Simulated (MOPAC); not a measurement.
# C8H14Si (SMILES C=C[C@@H]1C[C@]12CC[Si@H]2C), step by step, part 2 of 4

MOPAC 23.2.5. The steps go on from the part before.

**3. Vibrational wavenumbers at PM6 (COSMO acetonitrile) (run 2)**

c8h14si.mop

```
PM6 THERMO(300,900,200) FORCE EPS=35.7 AUX(PRECISION=6) THREADS=1
job C8H14Si

C      3.082006 1     0.287895 1     1.136038 1
C      2.618910 1    -0.260342 1     0.013928 1
C      1.311923 1    -0.961556 1    -0.065210 1
C      0.599794 1    -1.094548 1    -1.401059 1
C      0.027491 1    -0.182893 1    -0.337702 1
C     -0.010820 1     1.357475 1    -0.488881 1
C     -1.352951 1     1.782890 1     0.175424 1
Si    -1.613221 1    -0.037604 1     0.544643 1
C     -3.080944 1    -0.877877 1    -0.205628 1
H      4.036174 1     0.789781 1     1.203066 1
H      2.536536 1     0.283369 1     2.069963 1
H      3.185803 1    -0.229083 1    -0.919931 1
H      1.245626 1    -1.806136 1     0.639520 1
H      1.046069 1    -0.657859 1    -2.293383 1
H      0.088930 1    -2.023905 1    -1.646247 1
H      0.857745 1     1.828949 1     0.010049 1
H      0.033948 1     1.660491 1    -1.550801 1
H     -2.041137 1     2.290452 1    -0.515463 1
H     -1.218677 1     2.463656 1     1.031483 1
H     -1.551237 1    -0.375886 1     1.970324 1
H     -3.187986 1    -0.673705 1    -1.281878 1
H     -3.007230 1    -1.974256 1    -0.087904 1
H     -4.017785 1    -0.559817 1     0.285118 1
```

Launch:

```console
mopac c8h14si.mop
```

c8h14si.out, cut to the lines that bear on the results:

```text
MOPAC v23.2.5
PM6 CALCULATION RESULTS
[...]
           Empirical Formula: C8 H14 Si  =    23 atoms
      MOLECULAR POINT GROUP   :   C1
[...]
 DIPOLE           X         Y         Z       TOTAL
 POINT-CHG.    -0.066     1.084    -0.147     1.096
 HYBRID         0.821    -0.539     0.579     1.140
 SUM            0.754     0.545     0.432     1.026
          GRADIENT NORM =   0.99890
[...]
         ENERGY IS NOT MEANINGFULL. ZERO POINT ENERGY PRINTED
[...]
 FREQUENCY           -13.47         C  9 -- H 22         +18.9% (-99.9%)     12.6%
[...]
 FREQUENCY            36.43         C  1 -- C  2         +16.5% (999.0%)      0.0%
[...]
 FREQUENCY          2743.10         C  7 -- H 18         +40.0% ( 62.3%)     97.7%
[...]
 FREQUENCY          2747.54         C  9 -- H 21         +33.8% ( 56.2%)     97.5%
[...]
 FREQUENCY          2774.00         C  4 -- H 15         +51.2% ( 70.7%)     96.5%
[...]
 FREQUENCY          2783.31         C  1 -- H 10         +51.1% ( 71.2%)     95.2%
[...]
 * JOB ENDED NORMALLY *
[...]
```

It took 3.3 s on 1 thread of Arm Neoverse N1, shared host.

**4. Energy and one-electron properties at PM6 (COSMO acetonitrile) (run 3)**

mol.mop

```
charge=0 eps=35.7 1scf pi super mullik pm6 threads=1 aux(precision=6)
C8H14Si properties

C      3.082006 1     0.287895 1     1.136038 1
C      2.618910 1    -0.260342 1     0.013928 1
C      1.311923 1    -0.961556 1    -0.065210 1
C      0.599794 1    -1.094548 1    -1.401059 1
C      0.027491 1    -0.182893 1    -0.337702 1
C     -0.010820 1     1.357475 1    -0.488881 1
C     -1.352951 1     1.782890 1     0.175424 1
Si    -1.613221 1    -0.037604 1     0.544643 1
C     -3.080944 1    -0.877877 1    -0.205628 1
H      4.036174 1     0.789781 1     1.203066 1
H      2.536536 1     0.283369 1     2.069963 1
H      3.185803 1    -0.229083 1    -0.919931 1
H      1.245626 1    -1.806136 1     0.639520 1
H      1.046069 1    -0.657859 1    -2.293383 1
H      0.088930 1    -2.023905 1    -1.646247 1
H      0.857745 1     1.828949 1     0.010049 1
H      0.033948 1     1.660491 1    -1.550801 1
H     -2.041137 1     2.290452 1    -0.515463 1
H     -1.218677 1     2.463656 1     1.031483 1
H     -1.551237 1    -0.375886 1     1.970324 1
H     -3.187986 1    -0.673705 1    -1.281878 1
H     -3.007230 1    -1.974256 1    -0.087904 1
H     -4.017785 1    -0.559817 1     0.285118 1
```

Launch:

```console
mopac mol.mop
```

mol.out:

```text
MOPAC v23.2.5
PM6 CALCULATION RESULTS

 *  PM6        - The PM6 Hamiltonian to be used
 *
 *
 *
 *                 CHARGE ON SYSTEM = 0
 *
 *
 *
 *  EPS=35.7   - USE COSMO IMPLICIT SOLVATION MODEL
 *  1SCF       - DO 1 SCF AND THEN STOP
 *  THREADS=1  - MULTI-THREADING NOT USED
 *  AUX        - OUTPUT AUXILIARY INFORMATION
 *  SUPER      - PRINT SUPERDELOCALIZABILITIES
 *  MULLIK     - THE MULLIKEN ANALYSIS TO BE PERFORMED
 *  PI         - BONDS MATRIX, SPLIT INTO SIGMA-PI-DELL COMPONENTS, TO BE PRINTED
charge=0 eps=35.7 1scf pi super mullik pm6 threads=1 aux(precision=6)
 C8H14Si properties

   ATOM   CHEMICAL          X               Y               Z
  NUMBER   SYMBOL      (ANGSTROMS)     (ANGSTROMS)     (ANGSTROMS)

     1       C          3.08200600  *   0.28789500  *   1.13603800  *
     2       C          2.61891000  *  -0.26034200  *   0.01392800  *
     3       C          1.31192300  *  -0.96155600  *  -0.06521000  *
     4       C          0.59979400  *  -1.09454800  *  -1.40105900  *
     5       C          0.02749100  *  -0.18289300  *  -0.33770200  *
     6       C         -0.01082000  *   1.35747500  *  -0.48888100  *
[... 15 lines of this table left out ...]
    22       H         -3.00723000  *  -1.97425600  *  -0.08790400  *
    23       H         -4.01778500  *  -0.55981700  *   0.28511800  *

          CARTESIAN COORDINATES

    NO.       ATOM           X           Y           Z

     1         C          3.0820      0.2879      1.1360
     2         C          2.6189     -0.2603      0.0139
     3         C          1.3119     -0.9616     -0.0652
     4         C          0.5998     -1.0945     -1.4011
     5         C          0.0275     -0.1829     -0.3377
     6         C         -0.0108      1.3575     -0.4889
[... 15 lines of this table left out ...]
    22         H         -3.0072     -1.9743     -0.0879
    23         H         -4.0178     -0.5598      0.2851

           Empirical Formula: C8 H14 Si  =    23 atoms

      MOLECULAR POINT GROUP   :   C1

      RHF CALCULATION, NO. OF DOUBLY OCCUPIED LEVELS = 25

 -------------------------------------------------------------------------------
 charge=0 eps=35.7 1scf pi super mullik pm6 threads=1 aux(precision=6)
 C8H14Si properties

     1SCF WAS SPECIFIED, SO BFGS WAS NOT USED
     SCF FIELD WAS ACHIEVED

                              PM6 CALCULATION

          FINAL HEAT OF FORMATION =          9.81971 KCAL/MOL =      41.08566 KJ/MOL
          VAN DER WAALS AREA      =        192.42 SQUARE ANGSTROMS

          DIELECTRIC ENERGY       =         -0.09367 EV
          COSMO AREA              =        192.42 SQUARE ANGSTROMS
          COSMO VOLUME            =        203.62 CUBIC ANGSTROMS

          IONIZATION POTENTIAL    =          9.501598 EV
          HOMO LUMO ENERGIES (EV) =         -9.502  0.713
          NO. OF FILLED LEVELS    =         25
          MOLECULAR WEIGHT        =        138.2841         POINT GROUP:  C1

          MOLECULAR DIMENSIONS (Angstroms)

            Atom       Atom       Distance
            H    23    H    10     8.21768
            H    19    H    15     5.38127
            H    20    H    17     4.08487

          SCF CALCULATIONS        =          2

          WALL-CLOCK TIME         =      0.031 SECONDS
          COMPUTATION TIME        =      0.032 SECONDS

   ATOM   CHEMICAL          X               Y               Z
  NUMBER   SYMBOL      (ANGSTROMS)     (ANGSTROMS)     (ANGSTROMS)

     1       C          3.08200600  *   0.28789500  *   1.13603800  *
     2       C          2.61891000  *  -0.26034200  *   0.01392800  *
     3       C          1.31192300  *  -0.96155600  *  -0.06521000  *
     4       C          0.59979400  *  -1.09454800  *  -1.40105900  *
     5       C          0.02749100  *  -0.18289300  *  -0.33770200  *
     6       C         -0.01082000  *   1.35747500  *  -0.48888100  *
[... 15 lines of this table left out ...]
    22       H         -3.00723000  *  -1.97425600  *  -0.08790400  *
    23       H         -4.01778500  *  -0.55981700  *   0.28511800  *

                             CARTESIAN COORDINATES

   1    C        3.082006000     0.287895000     1.136038000
   2    C        2.618910000    -0.260342000     0.013928000
   3    C        1.311923000    -0.961556000    -0.065210000
   4    C        0.599794000    -1.094548000    -1.401059000
   5    C        0.027491000    -0.182893000    -0.337702000
   6    C       -0.010820000     1.357475000    -0.488881000
[... 15 lines of this table left out ...]
  22    H       -3.007230000    -1.974256000    -0.087904000
  23    H       -4.017785000    -0.559817000     0.285118000

           Empirical Formula: C8 H14 Si  =    23 atoms

      MOLECULAR POINT GROUP   :   C1

                  EIGENVALUES
 -30.07304 -27.25232 -26.45082 -24.66952 -21.50079 -21.09315 -20.02015 -18.39249
 -16.56581 -15.69422 -15.29491 -15.01323 -14.10923 -13.54042 -13.35349 -13.17057
 -12.69696 -12.30985 -11.80950 -11.32544 -11.04018 -10.62847 -10.16980  -9.78843
  -9.50160   0.71328   0.94702   1.19026   1.64128   1.91328   2.05176   2.94417
   3.15299   3.90698   4.16240   4.44897   4.62624   4.75373   4.80811   4.99275
   5.07587   5.73791   5.85303   5.97858   6.02673   6.06075   6.07612   6.29181
   6.42424   6.48974   6.53117   6.59928   6.70155   6.97077   7.18688

           SUPERDELOCALIZABILITIES

 Mulliken electronegativity:        4.394159
 Parr & Pople absolute hardness:    5.107438
 Schuurmann MO shift alpha:        -4.394159

 Ehomo:                            -9.501598
 Elumo:                             0.713279

  a   n        Dn(r)        De(r)   q(r) - Z(r)

  C   1    -0.420123    -0.457245    -4.391579
  C   2    -0.476743    -0.405235    -4.075090
  C   3    -0.435057    -0.416643    -4.154178
  C   4    -0.396018    -0.440260    -4.355085
  C   5    -0.456464    -0.490398    -4.176122
  C   6    -0.399184    -0.419186    -4.198280
  C   7    -0.366400    -0.516914    -4.548317
 Si   8    -2.167347    -0.421600    -3.563063
  C   9    -1.094235    -0.091313    -0.601132

 Total:    -6.211573    -3.658793

  a   n        piS(r)

  C   1    -0.209078
  C   2    -0.209513
  C   3    -0.200728
  C   4    -0.197806
  C   5    -0.222131
  C   6    -0.195045
  C   7    -0.203394
 Si   8    -0.304755
  C   9    -0.192191

 Total:    -1.934642

  a   n       homo-1         homo         lumo       lumo+1

  C   1    23.869941     0.867698     0.679132    15.961870
  C   2    14.881711     1.287195     0.633330    15.739565
  C   3    14.022061     4.381950     1.187936     2.773991
  C   4     2.415815     3.712632     0.126336     2.200522
  C   5    15.333419    28.216497     2.779883     2.685772
  C   6     1.847547     9.914873     0.261753     0.155243
  C   7    14.028889    11.927304     1.929803     0.321772
 Si   8     7.360740    19.890281    90.348643    55.886053
  C   9     3.409851     4.109709    37.615735    26.312509

              NET ATOMIC CHARGES AND DIPOLE CONTRIBUTIONS

  ATOM NO.   TYPE          CHARGE      No. of ELECS.   s-Pop       p-Pop       d-Pop
    1          C          -0.391557        4.3916     1.11992     3.27163
    2          C          -0.075106        4.0751     1.10975     2.96536
    3          C          -0.154148        4.1541     1.07517     3.07898
    4          C          -0.355094        4.3551     1.08503     3.27006
    5          C          -0.176138        4.1761     1.10033     3.07581
    6          C          -0.198264        4.1983     1.07303     3.12524
[... 15 lines of this table left out ...]
   22          H           0.200249        0.7998     0.79975
   23          H           0.197991        0.8020     0.80201
 DIPOLE           X         Y         Z       TOTAL
 POINT-CHG.    -0.805    -0.426     0.631     1.107
 HYBRID        -0.098     0.318    -1.084     1.134
 SUM           -0.902    -0.107    -0.453     1.015

          ATOMIC ORBITAL ELECTRON POPULATIONS

     Atom    s        px        py        pz      x^2-y^2     xz        z^2       yz        xy
    1  C   1.11992   1.12196   1.07095   1.07872
    2  C   1.10975   0.98101   0.95099   1.03336
    3  C   1.07517   0.95480   1.08653   1.03765
    4  C   1.08503   1.13344   1.12866   1.00797
    5  C   1.10033   1.05946   0.95701   1.05934
    6  C   1.07303   1.02320   0.99276   1.10928
    7  C   1.08894   1.08303   1.22093   1.15542
    8 Si   1.16012   0.51149   0.49930   0.66772   0.20136   0.10456   0.21674   0.07847   0.12330
    9  C   1.07571   1.24372   1.20685   1.19815
   10  H   0.84387
   11  H   0.83901
   12  H   0.85750
   13  H   0.83923
   14  H   0.83987
   15  H   0.84175
   16  H   0.85689
   17  H   0.86344
   18  H   0.83432
   19  H   0.82775
   20  H   0.95897
   21  H   0.80949
   22  H   0.79975
   23  H   0.80201

          SIGMA-PI BOND-ORDER MATRIX

                 S-SIGMA    P-SIGMA      P-PI     S-SIGMA    P-SIGMA      P-PI
                  C  1       C  1       C  1       C  2       C  2       C  2
------------------------------------------------------------------------------
 S-SIGMA  C  1   0.981375
 P-SIGMA  C  1   0.000000   1.956170
   P-PI   C  1   0.000000   0.000000   1.007303
 S-SIGMA  C  2   0.106463   0.265735   0.000123   0.982990
 P-SIGMA  C  2   0.256831   0.366200   0.000039   0.000000   1.958488
   P-PI   C  2   0.000164   0.000220   0.981322   0.000000   0.000000   1.027513
 S-SIGMA  C  3   0.000191   0.000718   0.000611   0.064929   0.216541   0.000286
[... 33 lines of this table left out ...]
 S-SIGMA  H 20   0.000001   0.000002   0.000005   0.000008   0.000020   0.000009
 S-SIGMA  H 21   0.000000   0.000000   0.000002   0.000001   0.000002   0.000001

                  S-SIGMA    P-SIGMA      P-PI     S-SIGMA    P-SIGMA      P-PI
                    C  1       C  1       C  1       C  2       C  2       C  2
------------------------------------------------------------------------------
 S-SIGMA  H 22   0.000000   0.000000   0.000001   0.000000   0.000000   0.000000
 S-SIGMA  H 23   0.000000   0.000001   0.000006   0.000007   0.000013   0.000005

                 S-SIGMA    P-SIGMA      P-PI     S-SIGMA    P-SIGMA      P-PI
                  C  3       C  3       C  3       C  4       C  4       C  4
------------------------------------------------------------------------------
 S-SIGMA  C  3   0.982287
 P-SIGMA  C  3   0.000000   2.651335
   P-PI   C  3   0.000000   0.000000   0.303899
 S-SIGMA  C  4   0.031819   0.147789   0.012082   0.979540
 P-SIGMA  C  4   0.154228   0.451335   0.065007   0.000000   2.678993
   P-PI   C  4   0.012732   0.060263   0.049274   0.000000   0.000000   0.254380
 S-SIGMA  C  5   0.028895   0.146389   0.011544   0.030927   0.156635   0.012223
[... 29 lines of this table left out ...]
 S-SIGMA  H 22   0.000001   0.000000   0.000005   0.000014   0.000017   0.000009
 S-SIGMA  H 23   0.000001   0.000003   0.000011   0.000044   0.000064   0.000007

                 S-SIGMA    P-SIGMA      P-PI     S-SIGMA    P-SIGMA      P-PI
                  C  5       C  5       C  5       C  6       C  6       C  6
------------------------------------------------------------------------------
 S-SIGMA  C  5   0.902120
 P-SIGMA  C  5   0.000000   2.406933
   P-PI   C  5   0.000000   0.000000   0.360093
 S-SIGMA  C  6   0.033192   0.173416   0.004838   0.975883
 P-SIGMA  C  6   0.194801   0.526757   0.012163   0.000000   2.893298
   P-PI   C  6   0.000450   0.000496   0.016709   0.000000   0.000000   0.040015
 S-SIGMA  C  7   0.002668   0.001008   0.000950   0.029150   0.171479   0.000037
[... 23 lines of this table left out ...]
 S-SIGMA  H 22   0.000003   0.000000   0.000017   0.000030   0.000006   0.000035
 S-SIGMA  H 23   0.000763   0.000865   0.000164   0.000033   0.000008   0.000042

                 S-SIGMA    P-SIGMA      P-PI     S-SIGMA    P-SIGMA      P-PI
                  C  7       C  7       C  7      Si  8      Si  8      Si  8
------------------------------------------------------------------------------
 S-SIGMA  C  7   0.941896
 P-SIGMA  C  7   0.000000   2.600079
   P-PI   C  7   0.000000   0.000000   0.089005
 S-SIGMA Si  8   0.041817   0.165291   0.013779   0.962887
 P-SIGMA Si  8   0.176270   0.263109   0.018141   0.000000   1.981326
   P-PI  Si  8   0.004008   0.008590   0.027303   0.000000   0.000000   0.167475
 D-SIGMA Si  8   0.000000   0.000000   0.000000   0.000000   0.000000   0.000000
[... 17 lines of this table left out ...]
 S-SIGMA  H 22   0.000730   0.000829   0.000129   0.000162   0.011662   0.005670
 S-SIGMA  H 23   0.000000   0.000003   0.000039   0.000142   0.011023   0.005710

                 D-SIGMA      D-PI      D-DELL    S-SIGMA    P-SIGMA      P-PI
                 Si  8      Si  8      Si  8       C  9       C  9       C  9
------------------------------------------------------------------------------
 D-SIGMA Si  8   0.000000
   D-PI  Si  8   0.000000   0.000000
  D-DELL Si  8   0.000000   0.000000   0.000000
 S-SIGMA  C  9   0.000000   0.000000   0.000000   0.949768
 P-SIGMA  C  9   0.000000   0.000000   0.000000   0.000000   2.590872
   P-PI   C  9   0.000000   0.000000   0.000000   0.000000   0.000000   0.057351
 S-SIGMA  H 10   0.000000   0.000000   0.000000   0.000001   0.000003   0.000000
[... 11 lines of this table left out ...]
 S-SIGMA  H 22   0.000000   0.000000   0.000000   0.228260   0.692691   0.000002
 S-SIGMA  H 23   0.000000   0.000000   0.000000   0.229993   0.692338   0.000000

                 S-SIGMA    S-SIGMA    S-SIGMA    S-SIGMA    S-SIGMA    S-SIGMA
                  H 10       H 11       H 12       H 13       H 14       H 15
------------------------------------------------------------------------------
 S-SIGMA  H 10   0.975613
 S-SIGMA  H 11   0.000010   0.974074
 S-SIGMA  H 12   0.000457   0.007871   0.979576
 S-SIGMA  H 13   0.000000   0.000113   0.002029   0.973765
 S-SIGMA  H 14   0.000009   0.000002   0.000369   0.002701   0.973571
 S-SIGMA  H 15   0.000055   0.000005   0.000015   0.000246   0.000095   0.974534
 S-SIGMA  H 16   0.000006   0.000030   0.000000   0.000030   0.000001   0.000015
[... 5 lines of this table left out ...]
 S-SIGMA  H 22   0.000000   0.000000   0.000000   0.000001   0.000001   0.000002
 S-SIGMA  H 23   0.000000   0.000000   0.000000   0.000001   0.000008   0.000000

                 S-SIGMA    S-SIGMA    S-SIGMA    S-SIGMA    S-SIGMA    S-SIGMA
                  H 16       H 17       H 18       H 19       H 20       H 21
------------------------------------------------------------------------------
 S-SIGMA  H 16   0.977891
 S-SIGMA  H 17   0.000198   0.979663
 S-SIGMA  H 18   0.001700   0.000660   0.962406
 S-SIGMA  H 19   0.000669   0.001687   0.001647   0.959745
 S-SIGMA  H 20   0.000024   0.000006   0.001011   0.000032   0.827244
 S-SIGMA  H 21   0.000000   0.000012   0.000025   0.000047   0.001420   0.947784
 S-SIGMA  H 22   0.000013   0.000011   0.000113   0.000003   0.000015   0.001863
 S-SIGMA  H 23   0.000010   0.000017   0.000017   0.000002   0.000014   0.001772

                 S-SIGMA    S-SIGMA
                  H 22       H 23
------------------------------
 S-SIGMA  H 22   0.944197
 S-SIGMA  H 23   0.001902   0.945030

           MULLIKEN POPULATION ANALYSIS

        MULLIKEN POPULATIONS AND CHARGES

      NO.  ATOM   POPULATION      CHARGE
        1    C     4.491039     -0.491039
        2    C     4.117604     -0.117604
        3    C     4.214141     -0.214141
        4    C     4.461339     -0.461339
        5    C     4.262283     -0.262283
        6    C     4.305537     -0.305537
[... 15 lines of this table left out ...]
       22    H     0.767100      0.232900
       23    H     0.769553      0.230447

 *                    *
 * JOB ENDED NORMALLY *
 *                    *

 TOTAL JOB TIME:             0.04 SECONDS

 == MOPAC DONE ==
```

It took 0.06 s on 1 thread of Arm Neoverse N1, shared host.

Atomic charges (e):

```
atom  program's own  Mulliken
  C1         -0.392    -0.491
  C2         -0.075    -0.118
  C3         -0.154    -0.214
  C4         -0.355    -0.461
  C5         -0.176    -0.262
  C6         -0.198    -0.306
  C7         -0.548    -0.717
 Si8         +0.437    +0.771
  C9         -0.724    -0.946
 H10         +0.156    +0.204
 H11         +0.161    +0.211
 H12         +0.143    +0.189
 H13         +0.161    +0.208
 H14         +0.160    +0.209
 H15         +0.158    +0.206
 H16         +0.143    +0.183
 H17         +0.137    +0.175
 H18         +0.166    +0.200
 H19         +0.172    +0.207
 H20         +0.041    +0.064
 H21         +0.191    +0.224
 H22         +0.200    +0.233
 H23         +0.198    +0.230
```

(Continued in part 3 of 4.)
